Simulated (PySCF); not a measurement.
# C3H8O4S: runs on many settings, part 2 of 2

PySCF 2.14.0. Atoms count from 0. The steps go on from the part before.

### 5 Shielding tensors: LDA/pcSseg-1

What the job is given:

```
{"job": {"kind": "nmr", "xc": "LDA", "basis": "pcSseg-1", "pop": true, "scf": {"level_shift": 2.0, "aux": "def2-universal-jfit", "max_cycle": 87}}, "charge": 0, "multiplicity": 1}
C      0.809066    -1.311994     0.486528
O      0.665248    -0.445944    -0.668259
C      1.353681     0.819434    -0.497889
C     -0.740778    -0.212290    -0.941011
S     -1.678358     0.682396     0.461507
O     -2.994844     0.748137    -0.102160
O     -0.950097     1.932231     0.579651
O     -1.488972    -0.213084     1.588066
H      0.508594    -2.311481     0.173210
H      1.855240    -1.323500     0.782123
H      0.152782    -0.969707     1.300332
H      0.777506     1.477870     0.168719
H      2.352073     0.621517    -0.115720
H      1.425716     1.276716    -1.484346
H     -0.824619     0.408082    -1.827830
H     -1.229838    -1.169439    -1.092420
```

Level: GIAO LDA/pcSseg-1 NMR shielding, non-relativistic, gas phase.

Standard output:

```text
final grid: 133184 points
cycle   1  E = -812.4062626411  dE =  2.580e+00  |g| = 2.067e+00  |ddm| = 3.592e+00
cycle   2  E = -813.2546572460  dE = -8.484e-01  |g| = 6.760e-01  |ddm| = 1.071e+00
cycle   3  E = -813.3590689255  dE = -1.044e-01  |g| = 3.724e-01  |ddm| = 4.048e-01
cycle   4  E = -813.3942071303  dE = -3.514e-02  |g| = 2.657e-01  |ddm| = 2.661e-01
cycle   5  E = -813.4117304907  dE = -1.752e-02  |g| = 2.017e-01  |ddm| = 1.952e-01
cycle   6  E = -813.4213477092  dE = -9.617e-03  |g| = 1.575e-01  |ddm| = 1.493e-01
cycle   7  E = -813.4270056284  dE = -5.658e-03  |g| = 1.252e-01  |ddm| = 1.163e-01
cycle   8  E = -813.4303793792  dE = -3.374e-03  |g| = 1.035e-01  |ddm| = 8.975e-02
cycle   9  E = -813.4325665201  dE = -2.187e-03  |g| = 8.675e-02  |ddm| = 7.142e-02
cycle  10  E = -813.4340540003  dE = -1.487e-03  |g| = 7.281e-02  |ddm| = 5.797e-02
cycle  11  E = -813.4350760762  dE = -1.022e-03  |g| = 6.158e-02  |ddm| = 4.749e-02
cycle  12  E = -813.4357659123  dE = -6.898e-04  |g| = 5.439e-02  |ddm| = 3.943e-02
cycle  13  E = -813.4362909073  dE = -5.250e-04  |g| = 4.703e-02  |ddm| = 3.279e-02
cycle  14  E = -813.4366776986  dE = -3.868e-04  |g| = 4.047e-02  |ddm| = 2.778e-02
cycle  15  E = -813.4369526635  dE = -2.750e-04  |g| = 3.567e-02  |ddm| = 2.345e-02
cycle  16  E = -813.4371680463  dE = -2.154e-04  |g| = 3.095e-02  |ddm| = 2.023e-02
cycle  17  E = -813.4373280880  dE = -1.600e-04  |g| = 2.714e-02  |ddm| = 1.743e-02
cycle  18  E = -813.4374471938  dE = -1.191e-04  |g| = 2.416e-02  |ddm| = 1.495e-02
cycle  19  E = -813.4375380372  dE = -9.084e-05  |g| = 2.151e-02  |ddm| = 1.285e-02
cycle  20  E = -813.4376081191  dE = -7.008e-05  |g| = 1.900e-02  |ddm| = 1.119e-02
cycle  21  E = -813.4376632605  dE = -5.514e-05  |g| = 1.687e-02  |ddm| = 9.811e-03
cycle  22  E = -813.4377065703  dE = -4.331e-05  |g| = 1.494e-02  |ddm| = 8.601e-03
cycle  23  E = -813.4377405004  dE = -3.393e-05  |g| = 1.311e-02  |ddm| = 7.488e-03
cycle  24  E = -813.4377664330  dE = -2.593e-05  |g| = 1.166e-02  |ddm| = 6.597e-03
cycle  25  E = -813.4377866336  dE = -2.020e-05  |g| = 1.038e-02  |ddm| = 5.777e-03
cycle  26  E = -813.4378024569  dE = -1.582e-05  |g| = 9.287e-03  |ddm| = 5.092e-03
cycle  27  E = -813.4378150964  dE = -1.264e-05  |g| = 8.241e-03  |ddm| = 4.527e-03
cycle  28  E = -813.4378252681  dE = -1.017e-05  |g| = 7.321e-03  |ddm| = 3.997e-03
cycle  29  E = -813.4378331434  dE = -7.875e-06  |g| = 6.507e-03  |ddm| = 3.523e-03
cycle  30  E = -813.4378393583  dE = -6.215e-06  |g| = 5.793e-03  |ddm| = 3.107e-03
cycle  31  E = -813.4378443044  dE = -4.946e-06  |g| = 5.178e-03  |ddm| = 2.773e-03
cycle  32  E = -813.4378482291  dE = -3.925e-06  |g| = 4.635e-03  |ddm| = 2.446e-03
cycle  33  E = -813.4378513653  dE = -3.136e-06  |g| = 4.141e-03  |ddm| = 2.183e-03
cycle  34  E = -813.4378538769  dE = -2.512e-06  |g| = 3.686e-03  |ddm| = 1.938e-03
cycle  35  E = -813.4378558777  dE = -2.001e-06  |g| = 3.296e-03  |ddm| = 1.726e-03
cycle  36  E = -813.4378574854  dE = -1.608e-06  |g| = 2.949e-03  |ddm| = 1.539e-03
cycle  37  E = -813.4378587711  dE = -1.286e-06  |g| = 2.636e-03  |ddm| = 1.370e-03
cycle  38  E = -813.4378598100  dE = -1.039e-06  |g| = 2.366e-03  |ddm| = 1.230e-03
cycle  39  E = -813.4378606370  dE = -8.270e-07  |g| = 2.115e-03  |ddm| = 1.094e-03
cycle  40  E = -813.4378613009  dE = -6.639e-07  |g| = 1.893e-03  |ddm| = 9.791e-04
cycle  41  E = -813.4378618380  dE = -5.372e-07  |g| = 1.695e-03  |ddm| = 8.719e-04
cycle  42  E = -813.4378622704  dE = -4.324e-07  |g| = 1.522e-03  |ddm| = 7.818e-04
cycle  43  E = -813.4378626224  dE = -3.520e-07  |g| = 1.360e-03  |ddm| = 7.010e-04
cycle  44  E = -813.4378629034  dE = -2.810e-07  |g| = 1.222e-03  |ddm| = 6.277e-04
cycle  45  E = -813.4378631312  dE = -2.278e-07  |g| = 1.098e-03  |ddm| = 5.624e-04
cycle  46  E = -813.4378633158  dE = -1.847e-07  |g| = 9.862e-04  |ddm| = 5.040e-04
cycle  47  E = -813.4378634666  dE = -1.507e-07  |g| = 8.846e-04  |ddm| = 4.528e-04
cycle  48  E = -813.4378635883  dE = -1.218e-07  |g| = 7.947e-04  |ddm| = 4.067e-04
cycle  49  E = -813.4378636867  dE = -9.832e-08  |g| = 7.145e-04  |ddm| = 3.672e-04
cycle  50  E = -813.4378637667  dE = -8.004e-08  |g| = 6.419e-04  |ddm| = 3.288e-04
cycle  51  E = -813.4378638318  dE = -6.510e-08  |g| = 5.793e-04  |ddm| = 2.954e-04
cycle  52  E = -813.4378638850  dE = -5.316e-08  |g| = 5.204e-04  |ddm| = 2.652e-04
cycle  53  E = -813.4378639282  dE = -4.327e-08  |g| = 4.683e-04  |ddm| = 2.395e-04
cycle  54  E = -813.4378639634  dE = -3.519e-08  |g| = 4.223e-04  |ddm| = 2.159e-04
cycle  55  E = -813.4378639921  dE = -2.871e-08  |g| = 3.805e-04  |ddm| = 1.943e-04
cycle  56  E = -813.4378640157  dE = -2.355e-08  |g| = 3.421e-04  |ddm| = 1.755e-04
cycle  57  E = -813.4378640349  dE = -1.917e-08  |g| = 3.083e-04  |ddm| = 1.581e-04
cycle  58  E = -813.4378640505  dE = -1.568e-08  |g| = 2.784e-04  |ddm| = 1.427e-04
cycle  59  E = -813.4378640634  dE = -1.282e-08  |g| = 2.505e-04  |ddm| = 1.288e-04
cycle  60  E = -813.4378640738  dE = -1.043e-08  |g| = 2.265e-04  |ddm| = 1.168e-04
cycle  61  E = -813.4378640824  dE = -8.584e-09  |g| = 2.045e-04  |ddm| = 1.050e-04
cycle  62  E = -813.4378640894  dE = -7.061e-09  |g| = 1.841e-04  |ddm| = 9.485e-05
cycle  63  E = -813.4378640953  dE = -5.830e-09  |g| = 1.653e-04  |ddm| = 8.599e-05
cycle  64  E = -813.4378641000  dE = -4.700e-09  |g| = 1.497e-04  |ddm| = 7.765e-05
cycle  65  E = -813.4378641038  dE = -3.863e-09  |g| = 1.355e-04  |ddm| = 7.035e-05
cycle  66  E = -813.4378641070  dE = -3.180e-09  |g| = 1.224e-04  |ddm| = 6.357e-05
cycle  67  E = -813.4378641096  dE = -2.622e-09  |g| = 1.106e-04  |ddm| = 5.755e-05
cycle  68  E = -813.4378641118  dE = -2.153e-09  |g| = 9.988e-05  |ddm| = 5.210e-05
cycle  69  E = -813.4378641135  dE = -1.767e-09  |g| = 9.023e-05  |ddm| = 4.729e-05
cycle  70  E = -813.4378641150  dE = -1.446e-09  |g| = 8.179e-05  |ddm| = 4.286e-05
cycle  71  E = -813.4378641162  dE = -1.193e-09  |g| = 7.415e-05  |ddm| = 3.877e-05
cycle  72  E = -813.4378641172  dE = -9.900e-10  |g| = 6.666e-05  |ddm| = 3.514e-05
cycle  73  E = -813.4378641180  dE = -8.095e-10  |g| = 6.041e-05  |ddm| = 3.187e-05
cycle  74  E = -813.4378641187  dE = -6.712e-10  |g| = 5.468e-05  |ddm| = 2.895e-05
cycle  75  E = -813.4378641192  dE = -5.457e-10  |g| = 4.955e-05  |ddm| = 2.627e-05
cycle  76  E = -813.4378641197  dE = -4.543e-10  |g| = 4.490e-05  |ddm| = 2.382e-05
cycle  77  E = -813.4378641200  dE = -3.745e-10  |g| = 4.065e-05  |ddm| = 2.160e-05
cycle  78  E = -813.4378641203  dE = -3.095e-10  |g| = 3.679e-05  |ddm| = 1.964e-05
cycle  79  E = -813.4378641206  dE = -2.515e-10  |g| = 3.325e-05  |ddm| = 1.783e-05
cycle  80  E = -813.4378641208  dE = -2.083e-10  |g| = 3.029e-05  |ddm| = 1.622e-05
level shift removed, Fock matrix diagonalised once more
converged SCF energy = -813.4378641208

GIAO shielding tensors (ppm)
atom      isotropic    diamagn.    paramagn.     s11        s22        s33       span
  0 C      105.466     253.389    -147.924     55.589     77.905    182.904    127.315
  1 O      300.157     397.042     -96.885    246.898    303.806    349.767    102.868
  2 C      105.418     253.235    -147.817     55.781     77.700    182.774    126.992
  3 C       84.864     261.132    -176.268     68.169     70.688    115.734     47.565
  4 S      167.027    1052.456    -885.428     19.856    194.821    286.405    266.550
  5 O       45.975     398.463    -352.489    -16.594     55.908     98.610    115.205
  6 O       44.767     405.113    -360.346    -32.897     64.200    102.997    135.893
  7 O       45.581     405.215    -359.634    -32.808     65.476    104.074    136.882
  8 H       27.573      30.646      -3.073     23.984     24.605     34.130     10.147
  9 H       27.907      31.018      -3.111     24.517     25.761     33.443      8.927
 10 H       21.562      29.927      -8.366     13.764     21.961     28.960     15.196
 11 H       21.576      29.882      -8.306     13.791     21.977     28.960     15.168
 12 H       27.896      30.947      -3.050     24.513     25.750     33.426      8.913
 13 H       27.567      30.546      -2.980     23.972     24.609     34.119     10.147
 14 H       27.188      33.250      -6.062     23.591     27.212     30.761      7.169
 15 H       27.192      33.322      -6.130     23.577     27.230     30.768      7.191
```

Wall time 78 s (1 thread of Intel Xeon Platinum 8488C, shared host); peak memory 0.68 GiB.

Despite a large level shift, the SCF converged in 80 cycles.

This run: δ C3 98.4, C0 77.9, O5 298.8, O1 44.1, H8 5.59, H14 4.09 ppm (means over like atoms).

### 6 NMR shieldings: PW91/def2-SVP in cyclohexane

Same as in step 5 but for these lines:

```diff
@@ -1,2 +1,2 @@
-{"job": {"kind": "nmr", "xc": "LDA", "basis": "pcSseg-1", "pop": true, "scf": {"level_shift": 2.0, "aux": "def2-universal-jfit", "max_cycle": 87}}, "charge": 0, "multiplicity": 1}
+{"job": {"kind": "nmr", "xc": "PW91", "basis": "def2-SVP", "solvent": "cyclohexane", "pop": false}, "charge": 0, "multiplicity": 1}
 C      0.809066    -1.311994     0.486528
```

Method: GIAO PW91/def2-SVP NMR shielding, non-relativistic, IEF-PCM cyclohexane.

Standard output:

```text
coarse grid: 14192 points
cycle   1  E = -816.9038724661  dE =  1.904e+00  |g| = 1.469e+00  |ddm| = 4.459e+00
cycle   2  E = -813.3364614635  dE =  3.567e+00  |g| = 3.908e+00  |ddm| = 7.500e+00
cycle   3  E = -817.1575723951  dE = -3.821e+00  |g| = 7.647e-01  |ddm| = 7.050e+00
cycle   4  E = -817.3013554560  dE = -1.438e-01  |g| = 2.213e-01  |ddm| = 1.067e+00
cycle   5  E = -817.3069378332  dE = -5.582e-03  |g| = 1.493e-01  |ddm| = 2.774e-01
cycle   6  E = -817.3111238179  dE = -4.186e-03  |g| = 3.407e-02  |ddm| = 1.271e-01
cycle   7  E = -817.3112845449  dE = -1.607e-04  |g| = 2.021e-02  |ddm| = 4.552e-02
cycle   8  E = -817.3113609070  dE = -7.636e-05  |g| = 4.536e-03  |ddm| = 2.151e-02
cycle   9  E = -817.3113648770  dE = -3.970e-06  |g| = 1.410e-03  |ddm| = 5.976e-03
final grid: 133184 points
cycle  10  E = -817.4697796515  dE = -2.781e-05  |g| = 1.749e-02  |ddm| = 4.489e-02
cycle  11  E = -817.4696204681  dE =  1.592e-04  |g| = 3.334e-02  |ddm| = 3.994e-02
cycle  12  E = -817.4698397608  dE = -2.193e-04  |g| = 3.660e-03  |ddm| = 2.719e-02
cycle  13  E = -817.4698426389  dE = -2.878e-06  |g| = 6.134e-04  |ddm| = 3.755e-03
cycle  14  E = -817.4698426841  dE = -4.511e-08  |g| = 3.829e-04  |ddm| = 8.674e-04
cycle  15  E = -817.4698427128  dE = -2.877e-08  |g| = 5.620e-05  |ddm| = 3.793e-04
cycle  16  E = -817.4698427133  dE = -5.105e-10  |g| = 2.219e-05  |ddm| = 7.339e-05
converged SCF energy = -817.4698427133

GIAO shielding tensors (ppm)
atom      isotropic    diamagn.    paramagn.     s11        s22        s33       span
  0 C      121.661     249.906    -128.245     77.270     98.381    189.332    112.062
  1 O      303.773     393.915     -90.142    261.258    305.685    344.378     83.119
  2 C      121.628     249.748    -128.120     77.438     98.237    189.208    111.769
  3 C      102.742     254.510    -151.768     88.447     89.143    130.636     42.188
  4 S      265.928    1050.391    -784.463    134.785    297.648    365.350    230.565
  5 O       95.130     395.874    -300.744     35.343    106.738    143.309    107.967
  6 O       91.639     402.589    -310.950     26.409    107.165    141.343    114.934
  7 O       92.262     402.719    -310.457     26.428    108.126    142.234    115.806
  8 H       28.065      30.632      -2.567     24.619     25.196     34.381      9.763
  9 H       28.347      30.949      -2.602     24.919     26.246     33.875      8.957
 10 H       22.642      31.293      -8.651     15.075     23.234     29.618     14.543
 11 H       22.654      31.221      -8.567     15.092     23.250     29.620     14.528
 12 H       28.337      30.871      -2.534     24.915     26.236     33.861      8.946
 13 H       28.060      30.497      -2.437     24.613     25.198     34.369      9.757
 14 H       27.755      32.834      -5.078     24.234     27.797     31.235      7.001
 15 H       27.758      32.923      -5.165     24.220     27.813     31.240      7.021
```

Wall time 18 s (1 thread of Intel Xeon Platinum 8488C, shared host); peak memory 0.72 GiB.

This run: σ C3 102.7, C0 121.6, O5 93.0, O1 303.8, H8 26.35, H14 27.76 ppm (means over like atoms).

### 7 Comparing the runs: NMR shifts

Isotropic shieldings (ppm), means over like atoms, with basis size and wall time:

| run | C3 | C0 | H8 | H14 | O5 | O1 | S4 | functions | time |
| --- | --- | --- | --- | --- | --- | --- | --- | --- | --- |
| PBE0/pcSseg-1 | 93.6 | 112.8 | 26.16 | 27.68 | 73.2 | 311.6 | 191 | 183 | 32 s |
| LDA/pcSseg-1 | 84.9 | 105.4 | 25.68 | 27.19 | 45.4 | 300.2 | 167 | 183 | 78 s |
| PW91/def2-SVP in cyclohexane | 102.7 | 121.6 | 26.35 | 27.76 | 93.0 | 303.8 | 266 | 156 | 18 s |

### 8 Outcome

This closing draws on all 2 parts.

| quantity | value |
| --- | --- |
| 13C shifts against TMS (PBE0/pcSseg-1, means over atoms taken as alike) | 93.3, 74.1 ppm |
| 1H shifts against TMS (PBE0/pcSseg-1, means over atoms taken as alike) | 5.56, 4.04 ppm |
| 17O shifts against H2O (PBE0/pcSseg-1, means over atoms taken as alike) | 262.9, 24.5 ppm |
| 33S shifts against CS2 (PBE0/pcSseg-1) | 313 ppm |
| lowest singlet (PBE0/def2-SVPD) | 5.94 eV (209 nm), f = 0.001 |
| brightest single state of those computed | state 4, 7.00 eV, f = 0.018 |
| lowest triplet | 5.86 eV |
| largest coupling of the table (BHandHLYP/pcSseg-0) | 1J(C,H) C3–H14, 190.2 Hz (mean over like pairs) |
| range of the shielding of S4 | 167 to 266 ppm |

Single values in the summary come from the first sound run of each kind (PBE0/pcSseg-1; PBE0/def2-SVPD; BHandHLYP/pcSseg-0), which need not be the best level. At PBE0/pcSseg-1: The widest tensor belongs to S4: span 241 ppm, with a paramagnetic part of -861 ppm. The first singlet state (HOMO→LUMO 0.94) lies at 5.94 eV and is dark; of the 6 states computed, the strongest absorption comes from state 4 at 7.00 eV. The lowest triplet lies 0.07 eV below the lowest singlet (triplets in Tamm-Dancoff, singlets in full TDDFT). In the run at BHandHLYP/pcSseg-0, the largest coupling of the table is C3–H14 (mean over like pairs), 190.2 Hz, of which the Fermi-contact term gives 188.9 Hz. Couplings across rotatable bonds belong to this one conformer; where others are populated, the observed values are averages. In ppm, S4 moves most: its shielding spreads over 99 ppm, from 167 (LDA/pcSseg-1) to 266 (PW91/def2-SVP in cyclohexane). Couplings from bases without tight functions are rough.
